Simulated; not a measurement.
# Hg2H2Pd: a trial structure relaxed, part 3 of 4

The task: take a trial cell of Hg2H2Pd to zero force and stress.

DFT PBE, scalar-relativistic, plane waves, PAW. Earlier steps stand in the parts before.

### 5 Final relaxation

The end of the coarse run is made exact in the group found at a tolerance of 0.06 Å and reduced to its primitive cell.

File input.yaml:

```yaml
crystal:
  lattice:
    - [3.0069551135, 0.0, 0.0]
    - [-1.5034775568, 2.6040995164, 0.0]
    - [0.0, 0.0, 9.3464384074]
  atoms:
    - { symbol: Hg, position: [0.0, 0.0, 0.7122143948] }
    - { symbol: Hg, position: [0.0, 0.0, 0.2877856052] }
    - { symbol: H, position: [0.3333333333, 0.6666666667, 0.5] }
    - { symbol: H, position: [0.6666666667, 0.3333333333, 0.5] }
    - { symbol: Pd, position: [0.0, 0.0, 0.0] }
basis:
  ecutwfc: 420
kpoints:
  mp_grid: { grid: [12, 12, 4] }
hamiltonian:
  xc: pbe
scf:
  occupations: { method: gaussian, width: 0.1 }
output:
  forces: true
  stress: true
  eigenvalues: true
relax:
  adjacent_minimum: "off"
  f_tol: 0.01
  max_steps: 80
  cell: { stress_tol: 0.05 }
```

The run is started by

```sh
> dft run input.yaml --threads 1 --pin off --max-ram 2560MiB --backend cpu --events-out ev --progress --plain --runs-dir out
```

Standard output:

```text
Warning: RAYON_NUM_THREADS=1 ignored (pool sized by the plan → 1); use --threads N
[... 10 set-up lines as earlier in the session ...]
Crystal: 5 atoms, lattice volume = 73.186 Å³
Basis set: ecut = 420 eV, 1387 PW (Γ), exchange–correlation on 48×48×128 points (8 copies of the dense FFT grid, shifted against one another)
Bands: 36, of which v1, the nominal top of the filled ones, is band 30 counted from 1 (29 counted from 0)
[... 1 set-up line as earlier in the session ...]
Space group: P6/mmm (ITA 191), of the structure as read, at distance tolerance 4.2e-5 Å
k-points: 57 of 576
[... 10 set-up lines as earlier in the session ...]
SCF iter   1: F=—  HF=-34627.948724 eV  |F-HF|=—  |Δ(HF+E_count)|=         —  Δρ=5.56e-3  dr2=9.38e-2  ethr=1.77e-3  ⟨swp⟩=5.8  Hψ=7598  notcnv=0  defer=7
preconditioner: auto → Kerker (q_TF=auto, 2.639 Å⁻¹)  [metal: Δε(μ)=0.037 eV  Ē_g=9.518 eV  σ=0.100 eV  W_gap=0.20  n_scr=24 (ndim 8)  ℏωp=26.0 eV  f_vac=0.000  D(μ)=2.89/eV (n_scr^D=24)]
SCF iter   2: F=—  HF=-34627.948157 eV  |F-HF|=—  |Δ(HF+E_count)|=   5.67e-4  Δρ=2.60e-3  dr2=2.67e-2  ethr=1.56e-4  ⟨swp⟩=1.0  Hψ=2508  notcnv=0  defer=9
SCF iter   3: F=—  HF=-34627.947294 eV  |F-HF|=—  |Δ(HF+E_count)|=   8.63e-4  Δρ=4.99e-4  dr2=1.32e-3  ethr=4.44e-5  ⟨swp⟩=1.0  Hψ=1976  notcnv=0  defer=9
SCF iter   4: F=—  HF=-34627.947259 eV  |F-HF|=—  |Δ(HF+E_count)|=   3.47e-5  Δρ=2.40e-4  dr2=9.43e-5  ethr=2.19e-6  ⟨swp⟩=1.0  Hψ=1976  notcnv=0  defer=9
SCF iter   5: F=—  HF=-34627.947249 eV  |F-HF|=—  |Δ(HF+E_count)|=   1.09e-5  Δρ=5.70e-5  dr2=4.41e-6  ethr=1.57e-7  ⟨swp⟩=1.3  Hψ=2108  notcnv=0  defer=9
SCF iter   6: F=—  HF=-34627.947249 eV  |F-HF|=—  |Δ(HF+E_count)|=   2.33e-7  Δρ=1.38e-5  dr2=1.81e-7  ethr=7.36e-9  ⟨swp⟩=2.1  Hψ=2627  notcnv=0  defer=9
SCF iter   7: F=-34627.947249 eV  HF=-34627.947249 eV  |F-HF|=1.70e-9  |Δ(HF+E_count)|=   2.70e-8  Δρ=3.84e-6  dr2=1.47e-8  ethr=1.67e-10  ⟨swp⟩=8.0  Hψ=7258  notcnv=0
SCF 1 converged in 7 iterations: F = -34627.947249 eV  dr2 = 1.47e-8
relax step   1: F+E_penalty+E_count = -34627.94724885 eV  Δ(F+E_penalty+E_count) = +0.000e0 eV  max|allowed force component| = 1.276e-1 eV/Å  Δτ_max = 0.0000 Å  P = -0.118 GPa  Ω = 73.186 Å³  (7 SCF iters, dr2 threshold 1.00e-7 eV, accepted)
Crystal: 5 atoms, lattice volume = 74.144 Å³
Basis set: ecut = 420 eV, 1389 PW (Γ), exchange–correlation on 48×48×128 points (8 copies of the dense FFT grid, shifted against one another)
[... 2 set-up lines as earlier in the session ...]
iter 1 solved again at ethr=1.77e-4 eV; its pass at ethr=3.10e-3 eV (dr2=1.06e-1 eV) is discarded
SCF iter   1: F=—  HF=-34628.026982 eV  |F-HF|=—  |Δ(HF+E_count)|=         —  Δρ=1.07e-2  dr2=1.06e-1  ethr=1.77e-4  ⟨swp⟩=1.1  Hψ=10584  notcnv=0
preconditioner: auto → Kerker (q_TF=auto, 2.634 Å⁻¹)  [metal: Δε(μ)=0.092 eV  Ē_g=9.583 eV  σ=0.100 eV  W_gap=0.44  n_scr=26 (ndim 8)  ℏωp=25.9 eV  f_vac=0.000  D(μ)=1.41/eV (n_scr^D=4)]
SCF iter   2: F=—  HF=-34628.020566 eV  |F-HF|=—  |Δ(HF+E_count)|=   6.42e-3  Δρ=5.79e-3  dr2=3.43e-2  ethr=1.76e-4  ⟨swp⟩=1.0  Hψ=2052  notcnv=0
SCF iter   3: F=—  HF=-34628.016930 eV  |F-HF|=—  |Δ(HF+E_count)|=   3.64e-3  Δρ=1.08e-3  dr2=1.82e-3  ethr=5.72e-5  ⟨swp⟩=1.1  Hψ=2056  notcnv=0
SCF iter   4: F=—  HF=-34628.016846 eV  |F-HF|=—  |Δ(HF+E_count)|=   8.46e-5  Δρ=4.33e-4  dr2=1.46e-4  ethr=3.03e-6  ⟨swp⟩=2.1  Hψ=2629  notcnv=0
SCF iter   5: F=—  HF=-34628.016813 eV  |F-HF|=—  |Δ(HF+E_count)|=   3.30e-5  Δρ=1.35e-4  dr2=2.49e-5  ethr=2.44e-7  ⟨swp⟩=2.5  Hψ=3011  notcnv=0
SCF iter   6: F=—  HF=-34628.016815 eV  |F-HF|=—  |Δ(HF+E_count)|=   2.68e-6  Δρ=5.91e-5  dr2=8.36e-6  ethr=4.16e-8  ⟨swp⟩=2.1  Hψ=2706  notcnv=0
SCF iter   7: F=—  HF=-34628.016816 eV  |F-HF|=—  |Δ(HF+E_count)|=   5.21e-8  Δρ=2.33e-5  dr2=1.34e-6  ethr=1.39e-8  ⟨swp⟩=1.0  Hψ=2051  notcnv=0
SCF iter   8: F=-34628.016815 eV  HF=-34628.016815 eV  |F-HF|=4.04e-8  |Δ(HF+E_count)|=   3.56e-8  Δρ=6.35e-6  dr2=5.57e-8  ethr=8.33e-10  ⟨swp⟩=4.1  Hψ=6133  notcnv=0
SCF 2 converged in 8 iterations: F = -34628.016815 eV  dr2 = 5.57e-8
relax step   2: F+E_penalty+E_count = -34628.01681543 eV  Δ(F+E_penalty+E_count) = -6.957e-2 eV  max|allowed force component| = 2.599e-1 eV/Å  Δτ_max = 0.1439 Å  P = +0.139 GPa  Ω = 74.144 Å³  energy of the carried Pulay correction = -4.968e-4 eV  (8 SCF iters, dr2 threshold 5.00e-7 eV, accepted)
Crystal: 5 atoms, lattice volume = 70.725 Å³
iter 1 solved again at ethr=6.51e-4 eV; its pass at ethr=3.10e-3 eV (dr2=3.91e-1 eV) is discarded
SCF iter   1: F=—  HF=-34628.042316 eV  |F-HF|=—  |Δ(HF+E_count)|=         —  Δρ=1.44e-2  dr2=3.90e-1  ethr=6.51e-4  ⟨swp⟩=1.1  Hψ=10864  notcnv=0
preconditioner: auto → Kerker (q_TF=auto, 2.655 Å⁻¹)  [metal: Δε(μ)=0.039 eV  Ē_g=9.999 eV  σ=0.100 eV  W_gap=0.22  n_scr=26 (ndim 8)  ℏωp=26.5 eV  f_vac=0.000  D(μ)=1.64/eV (n_scr^D=6)]
SCF iter   2: F=—  HF=-34628.025437 eV  |F-HF|=—  |Δ(HF+E_count)|=   1.69e-2  Δρ=5.53e-3  dr2=9.11e-2  ethr=6.51e-4  ⟨swp⟩=1.0  Hψ=2052  notcnv=0
SCF iter   3: F=—  HF=-34628.021532 eV  |F-HF|=—  |Δ(HF+E_count)|=   3.91e-3  Δρ=1.61e-3  dr2=1.29e-2  ethr=1.52e-4  ⟨swp⟩=1.0  Hψ=2052  notcnv=0
SCF iter   4: F=—  HF=-34628.020859 eV  |F-HF|=—  |Δ(HF+E_count)|=   6.72e-4  Δρ=4.65e-4  dr2=1.12e-3  ethr=2.16e-5  ⟨swp⟩=1.0  Hψ=2052  notcnv=0
SCF iter   5: F=—  HF=-34628.020797 eV  |F-HF|=—  |Δ(HF+E_count)|=   6.16e-5  Δρ=2.41e-4  dr2=2.16e-4  ethr=1.86e-6  ⟨swp⟩=1.0  Hψ=2149  notcnv=0
SCF iter   6: F=—  HF=-34628.020793 eV  |F-HF|=—  |Δ(HF+E_count)|=   4.26e-6  Δρ=7.15e-5  dr2=5.84e-6  ethr=3.60e-7  ⟨swp⟩=1.0  Hψ=2028  notcnv=0
SCF iter   7: F=-34628.020794 eV  HF=-34628.020794 eV  |F-HF|=1.33e-7  |Δ(HF+E_count)|=   7.58e-7  Δρ=1.77e-5  dr2=3.29e-7  ethr=8.33e-10  ⟨swp⟩=4.3  Hψ=8278  notcnv=0
SCF 3 converged in 7 iterations: F = -34628.020794 eV  dr2 = 3.29e-7
relax step   3: F+E_penalty+E_count = -34628.02079381 eV  Δ(F+E_penalty+E_count) = -3.978e-3 eV  max|allowed force component| = 2.361e-1 eV/Å  Δτ_max = 0.0546 Å  P = +5.169 GPa  Ω = 70.725 Å³  energy of the carried Pulay correction = +1.307e-3 eV  (7 SCF iters, dr2 threshold 5.00e-7 eV, accepted)
[... from here on, the SCF cycles and remarks between the steps are left out ...]
relax step   4: F+E_penalty+E_count = -34628.06667525 eV  Δ(F+E_penalty+E_count) = -4.588e-2 eV  max|allowed force component| = 1.400e-1 eV/Å  Δτ_max = 0.0060 Å  P = +1.499 GPa  Ω = 73.559 Å³  energy of the carried Pulay correction = -1.941e-4 eV  (8 SCF iters, dr2 threshold 5.00e-7 eV, accepted)
relax step   5: F+E_penalty+E_count = -34628.10253503 eV  Δ(F+E_penalty+E_count) = -3.586e-2 eV  max|allowed force component| = 7.835e-2 eV/Å  Δτ_max = 0.0638 Å  P = +0.486 GPa  Ω = 76.022 Å³  energy of the carried Pulay correction = -1.452e-3 eV  (7 SCF iters, dr2 threshold 5.00e-7 eV, accepted)
relax step   6: F+E_penalty+E_count = -34628.11234813 eV  Δ(F+E_penalty+E_count) = -9.813e-3 eV  max|allowed force component| = 7.628e-2 eV/Å  Δτ_max = 0.0092 Å  P = -0.229 GPa  Ω = 77.178 Å³  energy of the carried Pulay correction = -2.028e-3 eV  (7 SCF iters, dr2 threshold 5.00e-7 eV, accepted)
relax step   7: F+E_penalty+E_count = -34628.11562689 eV  Δ(F+E_penalty+E_count) = -3.279e-3 eV  max|allowed force component| = 4.912e-2 eV/Å  Δτ_max = 0.0337 Å  P = -0.118 GPa  Ω = 77.634 Å³  energy of the carried Pulay correction = -2.253e-3 eV  (8 SCF iters, dr2 threshold 3.64e-7 eV, accepted)
relax step   8: F+E_penalty+E_count = -34628.11648274 eV  Δ(F+E_penalty+E_count) = -8.559e-4 eV  max|allowed force component| = 4.145e-3 eV/Å  Δτ_max = 0.0216 Å  P = +0.037 GPa  Ω = 77.807 Å³  energy of the carried Pulay correction = -2.338e-3 eV  (6 SCF iters, dr2 threshold 3.13e-7 eV, accepted)
relax step   9: F+E_penalty+E_count = -34628.15019999 eV  Δ(F+E_penalty+E_count) = -3.372e-2 eV  max|allowed force component| = 2.048e-2 eV/Å  Δτ_max = 0.0000 Å  P = +0.825 GPa  Ω = 77.807 Å³  stress off target by 2.23e0 GPa  SCF on the basis re-selected at this cell (its energy is not comparable with the rows above)  (9 SCF iters)
relax step  10: F+E_penalty+E_count = -34628.18243838 eV  Δ(F+E_penalty+E_count) = -3.224e-2 eV  max|allowed force component| = 4.742e-3 eV/Å  Δτ_max = 0.0689 Å  P = +0.183 GPa  Ω = 80.569 Å³  energy of the carried Pulay correction = -1.638e-3 eV  (8 SCF iters, dr2 threshold 5.00e-7 eV, accepted)
relax step  11: F+E_penalty+E_count = -34628.20479998 eV  Δ(F+E_penalty+E_count) = -2.236e-2 eV  max|allowed force component| = 4.122e-3 eV/Å  Δτ_max = 0.0716 Å  P = +1.605 GPa  Ω = 81.434 Å³  energy of the carried Pulay correction = -2.259e-3 eV  (12 SCF iters, dr2 threshold 5.00e-7 eV, accepted)
relax step  12: F+E_penalty+E_count = -34628.22350051 eV  Δ(F+E_penalty+E_count) = -1.870e-2 eV  max|allowed force component| = 2.142e-2 eV/Å  Δτ_max = 0.0740 Å  P = -0.193 GPa  Ω = 85.647 Å³  energy of the carried Pulay correction = -5.395e-3 eV  (11 SCF iters, dr2 threshold 5.00e-7 eV, accepted)
relax step  13: F+E_penalty+E_count = -34628.22025539 eV  Δ(F+E_penalty+E_count) = +3.245e-3 eV  max|allowed force component| = 2.011e-2 eV/Å  Δτ_max = 0.0649 Å  P = +0.389 GPa  Ω = 87.079 Å³  energy of the carried Pulay correction = -6.659e-3 eV  (12 SCF iters, dr2 threshold 3.19e-7 eV, rejected (line search))
relax step  14: F+E_penalty+E_count = -34628.22474088 eV  Δ(F+E_penalty+E_count) = -1.240e-3 eV  max|allowed force component| = 5.454e-3 eV/Å  Δτ_max = 0.0256 Å  P = +0.058 GPa  Ω = 86.114 Å³  energy of the carried Pulay correction = -5.798e-3 eV  (11 SCF iters, accepted)
relax step  15: F+E_penalty+E_count = -34628.22460263 eV  Δ(F+E_penalty+E_count) = +1.382e-4 eV  max|allowed force component| = 5.205e-4 eV/Å  Δτ_max = 0.0054 Å  P = -0.003 GPa  Ω = 86.396 Å³  energy of the carried Pulay correction = -6.042e-3 eV  (6 SCF iters, dr2 threshold 6.62e-8 eV, accepted)
relax step  16: F+E_penalty+E_count = -34628.23933461 eV  Δ(F+E_penalty+E_count) = -1.473e-2 eV  max|allowed force component| = 5.939e-3 eV/Å  Δτ_max = 0.0000 Å  P = +0.231 GPa  Ω = 86.396 Å³  stress off target by 7.24e-1 GPa  SCF on the basis re-selected at this cell (its energy is not comparable with the rows above)  (9 SCF iters)
relax step  17: F+E_penalty+E_count = -34628.24449656 eV  Δ(F+E_penalty+E_count) = -5.162e-3 eV  max|allowed force component| = 9.335e-3 eV/Å  Δτ_max = 0.0393 Å  P = +0.222 GPa  Ω = 87.994 Å³  energy of the carried Pulay correction = -7.508e-4 eV  (10 SCF iters, dr2 threshold 5.00e-7 eV, accepted)
relax step  18: F+E_penalty+E_count = -34628.24833819 eV  Δ(F+E_penalty+E_count) = -3.842e-3 eV  max|allowed force component| = 3.702e-3 eV/Å  Δτ_max = 0.0663 Å  P = +0.121 GPa  Ω = 91.022 Å³  energy of the carried Pulay correction = -2.379e-3 eV  (11 SCF iters, dr2 threshold 5.00e-7 eV, accepted)
relax step  19: F+E_penalty+E_count = -34628.24834013 eV  Δ(F+E_penalty+E_count) = -1.948e-6 eV  max|allowed force component| = 4.428e-3 eV/Å  Δτ_max = 0.0178 Å  P = -0.006 GPa  Ω = 92.026 Å³  energy of the carried Pulay correction = -2.983e-3 eV  (9 SCF iters, dr2 threshold 7.84e-8 eV, accepted)
relax step  20: F+E_penalty+E_count = -34628.24801902 eV  Δ(F+E_penalty+E_count) = +3.211e-4 eV  max|allowed force component| = 2.069e-3 eV/Å  Δτ_max = 0.0184 Å  P = +0.019 GPa  Ω = 92.779 Å³  energy of the carried Pulay correction = -3.455e-3 eV  (11 SCF iters, accepted)
relax step  21: F+E_penalty+E_count = -34628.25176595 eV  Δ(F+E_penalty+E_count) = -3.747e-3 eV  max|allowed force component| = 2.028e-3 eV/Å  Δτ_max = 0.0000 Å  P = +0.017 GPa  Ω = 92.779 Å³  stress off target by 7.75e-2 GPa  SCF on the basis re-selected at this cell (its energy is not comparable with the rows above)  (8 SCF iters)
relax step  22: F+E_penalty+E_count = -34628.25166116 eV  Δ(F+E_penalty+E_count) = +1.048e-4 eV  max|allowed force component| = 5.229e-4 eV/Å  Δτ_max = 0.0137 Å  P = +0.006 GPa  Ω = 93.464 Å³  energy of the carried Pulay correction = -3.037e-4 eV  (10 SCF iters, dr2 threshold 1.50e-8 eV, accepted)
relax step  23: F+E_penalty+E_count = -34628.25133932 eV  Δ(F+E_penalty+E_count) = +3.218e-4 eV  max|allowed force component| = 2.331e-3 eV/Å  Δτ_max = 0.0198 Å  P = +0.009 GPa  Ω = 94.385 Å³  energy of the carried Pulay correction = -7.299e-4 eV  (11 SCF iters, accepted)
relax step  24: F+E_penalty+E_count = -34628.25125497 eV  Δ(F+E_penalty+E_count) = +8.434e-5 eV  max|allowed force component| = 8.044e-4 eV/Å  Δτ_max = 0.0031 Å  P = -0.001 GPa  Ω = 94.575 Å³  energy of the carried Pulay correction = -8.203e-4 eV  (8 SCF iters, accepted)
iter 1 solved again at ethr=3.41e-7 eV; its pass at ethr=3.10e-3 eV (dr2=2.05e-4 eV) is discarded
SCF iter   1: F=—  HF=-34628.249491 eV  |F-HF|=—  |Δ(HF+E_count)|=         —  Δρ=2.59e-4  dr2=1.86e-6  ethr=3.41e-7  ⟨swp⟩=3.0  Hψ=12817  notcnv=0
preconditioner: auto → LDOS  [metal: Δε(μ)=0.010 eV  Ē_g=9.322 eV  σ=0.100 eV  W_gap=0.05  n_scr=10 (ndim 8)  ℏωp=22.9 eV  f_vac=0.216  D(μ)=2.74/eV (n_scr^D=10)  β→1.0]
SCF iter   2: F=—  HF=-34628.252036 eV  |F-HF|=—  |Δ(HF+E_count)|=   2.54e-3  Δρ=9.73e-6  dr2=3.92e-7  ethr=3.10e-9  ⟨swp⟩=2.2  Hψ=3093  notcnv=0
SCF iter   3: F=—  HF=-34628.252036 eV  |F-HF|=—  |Δ(HF+E_count)|=   4.81e-8  Δρ=6.50e-6  dr2=5.52e-8  ethr=6.53e-10  ⟨swp⟩=2.0  Hψ=2975  notcnv=0
SCF iter   4: F=—  HF=-34628.252036 eV  |F-HF|=—  |Δ(HF+E_count)|=   5.20e-8  Δρ=2.49e-6  dr2=1.29e-8  ethr=9.21e-11  ⟨swp⟩=2.0  Hψ=3190  notcnv=0
SCF iter   5: F=—  HF=-34628.252036 eV  |F-HF|=—  |Δ(HF+E_count)|=   9.81e-9  Δρ=1.09e-6  dr2=2.62e-9  ethr=2.15e-11  ⟨swp⟩=2.3  Hψ=2880  notcnv=0
SCF iter   6: F=—  HF=-34628.252036 eV  |F-HF|=—  |Δ(HF+E_count)|=   1.62e-9  Δρ=1.86e-7  dr2=1.40e-10  ethr=4.37e-12  ⟨swp⟩=2.0  Hψ=2702  notcnv=0
SCF iter   7: F=-34628.252036 eV  HF=-34628.252036 eV  |F-HF|=1.46e-11  |Δ(HF+E_count)|=  1.31e-10  Δρ=6.95e-8  dr2=1.06e-11  ethr=1.00e-12  ⟨swp⟩=4.1  Hψ=6694  notcnv=0
SCF 25 converged in 7 iterations: F = -34628.252036 eV  dr2 = 1.06e-11
relax step  25: F+E_penalty+E_count = -34628.25203570 eV  Δ(F+E_penalty+E_count) = -7.807e-4 eV  max|allowed force component| = 8.245e-4 eV/Å  Δτ_max = 0.0000 Å  P = -0.010 GPa  Ω = 94.575 Å³  stress off target by 1.38e-2 GPa  SCF on the basis re-selected at this cell (its energy is not comparable with the rows above)  (7 SCF iters)
basis re-selected at this cell: Δ(F+E_penalty+E_count) = -7.807e-4 eV, ΔP = -0.009 GPa vs the last step (what re-selecting the basis moved, of the pressure what is left beyond the Pulay correction that the steps carried, after the strain that the cell walked since its last selection, with what the two solves' SCF thresholds leave and, on support functions, any second-order correction that the steps lacked; it is no measure of the basis error at this ecutwfc). This SCF's stress stands 1.38e-2 GPa from its target on what of the cell is left free (relax.cell.stress_tol is 5.00e-2 GPa) and its largest allowed force component is 8.24e-4 eV/Å (relax.f_tol is 1.00e-2 eV/Å): within both
SCF converged after 7 iterations
Free energy (F): -34628.252036 eV
Harris-Foulkes:  -34628.252036 eV  (|F-HF|=1.46e-11)
Internal energy: -34628.238344 eV  (E = F + TS)
E sigma→0 (E₀):  -34628.245190 eV
Entropy (-TS):   -0.013692 eV (-2.738 meV/atom)
Fermi energy:    9.413034 eV
--- Per-component energies (eV) ---
  E_band       = -1312.813450
  E_kinetic    = 1743.226148
  E_local      = -20548.321327  (includes V_loc(G=0)·N_el)
  E_nonlocal   = 363.283877
  E_hartree    = 9548.674529
  E_xc         = -624.921166
  E_vxc        = -756.106702  (∫ρ·V_xc dr)
  E_paw        = -23639.327836  (= ΣΔE_a)
  E_vpaw       = -1212.244915  (= ΣTr[D̂ρ^β])
  E_aug_tail   = 0.000260  (compensation charges beyond the density's cutoff)
  E_ewald      = -1470.852829
  E_smearing   = -0.013692  (= −TS)
  E_closure    = 0.000000  (closes the sum)
  Σ components = -34628.252036   (vs F -34628.252036, Δ=0.00e0)
--- Forces (eV/Å), atoms counted from 1 ---
  atom   1  Hg    -0.00000000     0.00000000     0.00082447
  atom   2  Hg     0.00000000     0.00000000    -0.00082447
  atom   3  H     -0.00000000     0.00000000     0.00000000
  atom   4  H      0.00000000    -0.00000000     0.00000000
  atom   5  Pd     0.00000000    -0.00000000     0.00000000
  max |Σ_I F_I| component: 9.03e-21 eV/Å
--- Stress (GPa, compression-positive) ---
       -0.008021       0.000000       0.000000
        0.000000      -0.008021       0.000000
        0.000000       0.000000      -0.013764
  P = ⅓ Tr σ = -0.0099 GPa (-0.099 kbar)
--- Band table (eV; the first three rows and the last of 57) ---
  k-point 0: bands = ["-105.8698", "-105.8698", "-74.1099", "-54.2769", "-54.2769", "-54.2769", "-54.2769", "-54.2518", "-54.2517", "-39.7923", "-39.7923", "-39.7061", "-0.6282", "-0.6076", "1.6639", "1.6639", "1.6642", "1.6642", "2.0613", "2.4935", "2.5649", "3.1974", "3.1974", "3.2048", "3.2048", "5.0366", "7.1372", "7.3765", "7.3765", "8.3054", "8.9009", "8.9009", "12.7230", "13.6675", "17.9378", "18.0808"]
  k-point 1: bands = ["-105.8698", "-105.8698", "-74.1099", "-54.2769", "-54.2769", "-54.2769", "-54.2769", "-54.2518", "-54.2517", "-39.7923", "-39.7923", "-39.7061", "-0.6280", "-0.6078", "1.6639", "1.6639", "1.6642", "1.6642", "2.0810", "2.3923", "2.6510", "3.1974", "3.1974", "3.2048", "3.2048", "5.0316", "7.1011", "7.3765", "7.3765", "8.3775", "8.9009", "8.9009", "12.3516", "14.3012", "16.7536", "18.0809"]
  k-point 2: bands = ["-105.8698", "-105.8698", "-74.1099", "-54.2769", "-54.2769", "-54.2769", "-54.2769", "-54.2518", "-54.2517", "-39.7923", "-39.7923", "-39.7061", "-0.6277", "-0.6081", "1.6640", "1.6640", "1.6642", "1.6642", "2.1073", "2.3253", "2.6963", "3.1974", "3.1974", "3.2047", "3.2047", "5.0265", "7.0682", "7.3765", "7.3765", "8.4482", "8.9008", "8.9008", "12.1141", "15.1535", "15.7631", "18.0807"]
  k-point 56: bands = ["-105.8613", "-105.8613", "-74.0796", "-54.3881", "-54.3881", "-54.3881", "-54.3881", "-54.2320", "-54.2320", "-39.9655", "-39.9655", "-39.6707", "1.8459", "1.8459", "1.8531", "1.8531", "1.8988", "1.8988", "1.9125", "1.9125", "2.6614", "2.7908", "7.2791", "7.2791", "7.3357", "7.3357", "7.9391", "8.5322", "8.5322", "10.6693", "11.1777", "13.1977", "13.1977", "13.5897", "13.5897", "15.7976"]
--- Relaxed structure (21 steps of the walk, 20 accepted, 4 SCFs on fresh bases) ---
  F+E_penalty+E_count = -34628.25203570 eV   max|allowed force component| = 8.245e-4 eV/Å   (the final SCF, on the basis selected at the relaxed cell)
  cell:  # Å, volume = 94.5750 Å³
    - [2.8143732507565047, 2.7018585955749797e-11, 0.0]
    - [-1.4071866254016512, 2.4373187308730158, 0.0]
    - [0.0, 0.0, 13.787400107037564]
  atoms:
    - { symbol: Hg, position: [7.910627937794692e-33, 1.0002767686872276e-33, 0.7919005885274185] }
    - { symbol: Hg, position: [6.645743526634099e-33, 1.2511163520748085e-34, 0.20809941147258146] }
    - { symbol: H, position: [0.3333333333333333, 0.6666666666666667, 0.5] }
    - { symbol: H, position: [0.6666666666666669, 0.33333333333333337, 0.5] }
    - { symbol: Pd, position: [1.76490956142861e-33, 9.891831260420283e-35, -4.26886030895758e-19] }
```

It took 2.3 min on 1 thread of Intel Xeon 6975P-C (Granite Rapids), shared host; peak memory 0.54 GiB.

The steps of the relaxation:

| step | E - E(step 1) (eV/cell) | largest force component (eV/Å) | pressure (GPa) | volume (Å³) |
| --- | --- | --- | --- | --- |
| 1 | 0.0000 | 0.1276 | -0.12 | 73.19 |
| 2 | -0.0696 | 0.2599 | 0.14 | 74.14 |
| 3 | -0.0735 | 0.2361 | 5.17 | 70.73 |
| 4 | -0.1194 | 0.1400 | 1.50 | 73.56 |
| 5 | -0.1553 | 0.0783 | 0.49 | 76.02 |
| 6 | -0.1651 | 0.0763 | -0.23 | 77.18 |
| 7 | -0.1684 | 0.0491 | -0.12 | 77.63 |
| 8 | -0.1692 | 0.0041 | 0.04 | 77.81 |
| 9 | -0.2030 | 0.0205 | 0.83 | 77.81 |
| 10 | -0.2352 | 0.0047 | 0.18 | 80.57 |
| 11 | -0.2576 | 0.0041 | 1.60 | 81.43 |
| 12 | -0.2763 | 0.0214 | -0.19 | 85.65 |
| 13 | -0.2730 | 0.0201 | 0.39 | 87.08 |
| 14 | -0.2775 | 0.0055 | 0.06 | 86.11 |
| 15 | -0.2774 | 0.0005 | 0.00 | 86.40 |
| 16 | -0.2921 | 0.0059 | 0.23 | 86.40 |
| 17 | -0.2972 | 0.0093 | 0.22 | 87.99 |
| 18 | -0.3011 | 0.0037 | 0.12 | 91.02 |
| 19 | -0.3011 | 0.0044 | -0.01 | 92.03 |
| 20 | -0.3008 | 0.0021 | 0.02 | 92.78 |
| 21 | -0.3045 | 0.0020 | 0.02 | 92.78 |
| 22 | -0.3044 | 0.0005 | 0.01 | 93.46 |
| 23 | -0.3041 | 0.0023 | 0.01 | 94.38 |
| 24 | -0.3040 | 0.0008 | 0.00 | 94.58 |
| 25 | -0.3048 | 0.0008 | -0.01 | 94.58 |

Step 1 is the start. Steps 9, 16, 21, 25 each repeat the geometry before them on a plane-wave basis chosen anew, so the energy can jump there without any move. Step 13 was tried and not accepted.

|  | before | after | change |
| --- | --- | --- | --- |
| a (Å) | 3.007 | 2.814 | -6.4 % |
| b (Å) | 3.007 | 2.814 | -6.4 % |
| c (Å) | 9.346 | 13.787 | +47.5 % |
| volume (Å³/atom) | 14.64 | 18.92 | +29.2 % |
| shortest distance (Å) | 1.736 | 1.625 | -6.4 % |
| space group (0.01 Å) | P6/mmm | P6/mmm | same |

The end holds layers, chains or molecules that no bond joins, and this functional has no dispersion term, so the space between them comes out too large.

The run keeps the 24 symmetry operations of the start, so it could not have lowered the symmetry.

(Part 3 of 4 ends here.)
